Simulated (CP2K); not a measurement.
# CHBClN (SMILES N#CBCl): SCS-MP2/cc-pVDZ (ngrids 4)

Aim: the energy change on altering one bond length of CHBClN at SCS-MP2/cc-pVDZ (ngrids 4), from 2 runs. 

The calculation is run with CP2K 2026.2.

5 further runs of the same task are left out: 5 set aside as unsound or not needed.

### 1 The molecule

CHBClN has 5 atoms, charge 0, and is taken as a singlet. SMILES: `N#CBCl`. The coordinates come from a PBE0-D4/def2-TZVP relaxation.

Bond lengths: N1–C2 1.152 Å, C2–B3 1.528 Å, B3–Cl4 1.723 Å, B3–H5 1.187 Å. Angles: N1–C2–B3 178.6°, C2–B3–Cl4 119.2°, C2–B3–H5 120.7°, Cl4–B3–H5 120.1°.

### 2 A single-point energy at SCS-MP2/cc-pVDZ (ngrids 4)

The input, calc.inp:

```
&GLOBAL
  PROJECT_NAME calc
  RUN_TYPE ENERGY
  PRINT_LEVEL MEDIUM
&END GLOBAL

&FORCE_EVAL
  METHOD QS
  &DFT
    BASIS_SET_FILE_NAME ./cc_pvdz.basis
    POTENTIAL_FILE_NAME POTENTIAL
    CHARGE 0
    MULTIPLICITY 1
    ! Quickstep
    &QS
      METHOD GAPW
      EPS_DEFAULT 1.0E-10
    &END QS
    ! real-space grids
    &MGRID
      CUTOFF 250
      REL_CUTOFF 40
      NGRIDS 4
    &END MGRID
    &POISSON
      PERIODIC NONE
      POISSON_SOLVER MT
      &MT
        ALPHA 7
        REL_CUTOFF 1.5
      &END MT
    &END POISSON
    ! SCF settings
    &SCF
      SCF_GUESS ATOMIC
      EPS_SCF 1.0E-07
      MAX_SCF 100
      ADDED_MOS 5
      &DIAGONALIZATION
        ALGORITHM STANDARD
      &END DIAGONALIZATION
      &MIXING
        METHOD DIRECT_P_MIXING
        ALPHA 0.4
      &END MIXING
    &END SCF
    &XC
      &XC_FUNCTIONAL NONE
      &END XC_FUNCTIONAL
      ! exact exchange
      &HF
        FRACTION 1
        &SCREENING
          EPS_SCHWARZ 1.0E-09
          SCREEN_ON_INITIAL_P F
        &END SCREENING
        &INTERACTION_POTENTIAL
          POTENTIAL_TYPE COULOMB
        &END INTERACTION_POTENTIAL
        &MEMORY
          MAX_MEMORY 1050
        &END MEMORY
      &END HF
      ! correlation from orbitals
      &WF_CORRELATION
        &MP2
          METHOD DIRECT_CANONICAL
        &END MP2
        SCALE_S 1.2
        SCALE_T 0.333333
        MEMORY 900
      &END WF_CORRELATION
    &END XC
    ! extra output
    &PRINT
      &MOMENTS
        PERIODIC F
        REFERENCE COM
        MAX_MOMENT 1
      &END MOMENTS
      &MO ON
        ENERGIES T
        OCCUPATION_NUMBERS T
        NDIGITS 6
        &EACH
          QS_SCF 0
        &END EACH
        ADD_LAST NUMERIC
      &END MO
      &HIRSHFELD OFF
      &END HIRSHFELD
    &END PRINT
  &END DFT
  ! atoms, cell and kinds
  &SUBSYS
    ! vacuum box
    &CELL
      ABC [angstrom] 11.6 11.9 11.4
      PERIODIC NONE
    &END CELL
    &COORD
      N      1.053200    -1.411100     1.218200
      C      0.513400    -0.630900     0.564200
      B     -0.176600     0.429700    -0.293300
      Cl    -1.594500     0.005200    -1.176200
      H      0.254400     1.533500    -0.354200
    &END COORD
    &TOPOLOGY
      &CENTER_COORDINATES
      &END CENTER_COORDINATES
    &END TOPOLOGY
    &KIND N
      BASIS_SET cc-pVDZ
      POTENTIAL ALL
    &END KIND
    &KIND C
      BASIS_SET cc-pVDZ
      POTENTIAL ALL
    &END KIND
    &KIND B
      BASIS_SET cc-pVDZ
      POTENTIAL ALL
    &END KIND
    &KIND Cl
      BASIS_SET cc-pVDZ
      POTENTIAL ALL
    &END KIND
    &KIND H
      BASIS_SET cc-pVDZ
      POTENTIAL ALL
    &END KIND
  &END SUBSYS
&END FORCE_EVAL
```

Started as:

```console
$ OMP_NUM_THREADS=1 cp2k.psmp -i calc.inp -o calc.out
```

Log:

```text
CP2K| version string:                                       CP2K version 2026.2
[...]
 GLOBAL| Method name                                                        CP2K
[...]
 GLOBAL| Run type                                                         ENERGY
[...]
 DFT| Spin restricted Kohn-Sham (RKS) calculation                            RKS
 DFT| Multiplicity                                                             1
[...]
 DFT| Charge                                                                   0
[...]
 QS| Method:                                                                GAPW
[...]
 QS| Density cutoff [a.u.]:                                                125.0
[...]
 QS| Relative density cutoff [a.u.]:                                        20.0
[...]
                             - Atoms:                                          5
[...]
                             - Spherical basis functions:                     65
[...]
 Number of electrons:                                                         36
[...]
     1 P_Mix/Diag. 0.40E+00    6.8     0.77658606      -577.9034844615 -5.78E+02
[...]
    23 DIIS/Diag.  0.15E-06    0.4     0.00000010      -577.1298914970 -5.68E-13
  *** SCF run converged in    23 steps ***
[...]
  Overlap energy of the core charge distribution:               0.00003922489764
  Self energy of the core charge distribution:               -293.41756152662140
  Core Hamiltonian energy:                                   -286.81286648557290
  Hartree energy:                                              83.27532586715584
  Exchange-correlation energy:                                  0.00000000000000
  Hartree-Fock Exchange energy:                               -43.57707646374500
[...]
                     Mulliken Population Analysis
 #  Atom  Element  Kind  Atomic population                           Net charge
       1     N        1          7.134946                             -0.134946
       2     C        2          6.079402                             -0.079402
       3     B        3          4.684790                              0.315210
       4     Cl       4         17.094981                             -0.094981
       5     H        5          1.005881                             -0.005881
 # Total charge                             36.000000                 -0.000000
[...]
  Dipole moment [Debye]
    X= -0.7729106E+00 Y=  0.2073334E+01 Z= -0.1259198E+01  Total=      2.5459149
[...]
 ENERGY| Total FORCE_EVAL ( QS ) energy [hartree]           -577.616123218042048
[...]
```

Run time: 21 s. Hardware: 1 thread of Arm Neoverse V1, shared host; peak memory 0.78 GiB.

### 3 The distorted shape, same level

calc.inp, as its differences from that of step 2:

```diff
@@ -1,3 +1,3 @@
 &GLOBAL
-  PROJECT_NAME calc
+  PROJECT calc
   RUN_TYPE ENERGY
@@ -7,3 +7,3 @@
 &FORCE_EVAL
-  METHOD QS
+  METHOD QUICKSTEP
   &DFT
@@ -13,3 +13,2 @@
     MULTIPLICITY 1
-    ! Quickstep
     &QS
@@ -18,3 +17,2 @@
     &END QS
-    ! real-space grids
     &MGRID
@@ -32,3 +30,2 @@
     &END POISSON
-    ! SCF settings
     &SCF
@@ -49,3 +46,2 @@
       &END XC_FUNCTIONAL
-      ! exact exchange
       &HF
@@ -63,3 +59,2 @@
       &END HF
-      ! correlation from orbitals
       &WF_CORRELATION
@@ -73,3 +68,2 @@
     &END XC
-    ! extra output
     &PRINT
@@ -93,7 +87,5 @@
   &END DFT
-  ! atoms, cell and kinds
   &SUBSYS
-    ! vacuum box
     &CELL
-      ABC [angstrom] 11.6 11.9 11.4
+      ABC [angstrom] 11.8 12.1 11.5
       PERIODIC NONE
@@ -101,3 +93,3 @@
     &COORD
-      N      1.053200    -1.411100     1.218200
+      N      1.161175    -1.567161     1.349018
       C      0.513400    -0.630900     0.564200
```

Started as:

```console
$ OMP_NUM_THREADS=1 cp2k.psmp -i calc.inp > calc.out 2>&1
```

Log:

```text
CP2K| version string:                                       CP2K version 2026.2
[...]
 GLOBAL| Method name                                                        CP2K
[...]
 GLOBAL| Run type                                                         ENERGY
[...]
 DFT| Spin restricted Kohn-Sham (RKS) calculation                            RKS
 DFT| Multiplicity                                                             1
[...]
 DFT| Charge                                                                   0
[...]
 QS| Method:                                                                GAPW
[...]
 QS| Density cutoff [a.u.]:                                                125.0
[...]
 QS| Relative density cutoff [a.u.]:                                        20.0
[...]
                             - Atoms:                                          5
[...]
                             - Spherical basis functions:                     65
[...]
 Number of electrons:                                                         36
[...]
     1 P_Mix/Diag. 0.40E+00    6.6     0.75285044      -577.3923005926 -5.77E+02
[...]
    34 DIIS/Diag.  0.17E-06    0.4     0.00000008      -577.0304737355 -5.68E-13
  *** SCF run converged in    34 steps ***
[...]
  Overlap energy of the core charge distribution:               0.00000962434260
  Self energy of the core charge distribution:               -293.41756152662140
  Core Hamiltonian energy:                                   -287.47763979229131
  Hartree energy:                                              83.93277813050292
  Exchange-correlation energy:                                  0.00000000000000
  Hartree-Fock Exchange energy:                               -43.33077871418741
[...]
                     Mulliken Population Analysis
 #  Atom  Element  Kind  Atomic population                           Net charge
       1     N        1          7.178847                             -0.178847
       2     C        2          6.044928                             -0.044928
       3     B        3          4.680756                              0.319244
       4     Cl       4         17.093447                             -0.093447
       5     H        5          1.002021                             -0.002021
 # Total charge                             36.000000                 -0.000000
[...]
  Dipole moment [Debye]
    X= -0.7397558E+00 Y=  0.2028209E+01 Z= -0.1219990E+01  Total=      2.4797676
[...]
 ENERGY| Total FORCE_EVAL ( QS ) energy [hartree]           -577.564955633034288
[...]
```

Wall time 25 s (1 thread of Arm Neoverse V1, shared host); peak memory 0.79 GiB.

### 4 Summary of results

Level: SCS-MP2/cc-pVDZ (ngrids 4).

| quantity | value |
| --- | --- |
| first shape: total energy | -577.61612 Eh |
| first shape: dipole moment (of the density that the program reports) | 2.55 D |
| first shape: HOMO energy (Hartree–Fock orbitals) | -13.03 eV |
| first shape: LUMO energy (Hartree–Fock orbitals) | 0.68 eV |
| first shape: HOMO–LUMO gap (Hartree–Fock orbitals) | 13.71 eV |
| first shape: correlation energy | -486.2 mEh |
| distorted shape: total energy | -577.56496 Eh |
| distorted shape: dipole moment (of the density that the program reports) | 2.48 D |
| distorted shape: HOMO energy (Hartree–Fock orbitals) | -11.79 eV |
| distorted shape: LUMO energy (Hartree–Fock orbitals) | 0.14 eV |
| distorted shape: HOMO–LUMO gap (Hartree–Fock orbitals) | 11.94 eV |
| distorted shape: correlation energy | -534.5 mEh |
| energy change with the N1–C2 bond stretched from 1.152 to 1.383 Å | 1.392 eV |

What this shows: With the N1–C2 bond stretched from 1.152 to 1.383 Å the energy rises by 1.39 eV (134 kJ/mol). The first shape isn't relaxed at this level, so the change isn't measured from a minimum.
